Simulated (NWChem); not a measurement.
System: C₄H₉O, doublet; SMILES CCCC[O]

```xyz
14

C     -0.1958    -2.3474     0.1578
C     -0.3550    -0.9089    -0.3316
C      0.7185     0.0451     0.1980
C      0.4496     1.5074    -0.1824
O     -0.7293     2.0320     0.2017
H      0.7798    -2.7774    -0.1525
H     -0.2415    -2.4024     1.2656
H     -0.9928    -3.0061    -0.2422
H     -1.3440    -0.5035    -0.0270
H     -0.3474    -0.8855    -1.4449
H      0.7604    -0.0186     1.3082
H      1.7267    -0.2479    -0.1707
H      1.3051     2.1861     0.1110
H      0.4836     1.6226    -1.3123
```
Atoms are numbered in this order, from 1.

Program: NWChem. Spin-unrestricted. Structure relaxed at the PBE-D3(BJ)/def2-SVP, spin-unrestricted level. No stability test was run on the SCF state. Level M06-2X/def2-SVP: energy and gradient on several grids; changes count from the extra-fine grid, which is no exact limit either.

Task: Which is the coarsest grid (medium; fine; coarse; xcoarse; xfine) from which on the energy stays within 50 μHa and each gradient component within 100 μHa/bohr of xfine?

Result: fine.
```csv
grid,size of the energy change (μHa),largest change of a gradient component (μHa/bohr)
xcoarse,40000,2000
coarse,2000,400
medium,80,300
fine,< 10,50
xfine,< 10,< 30
```
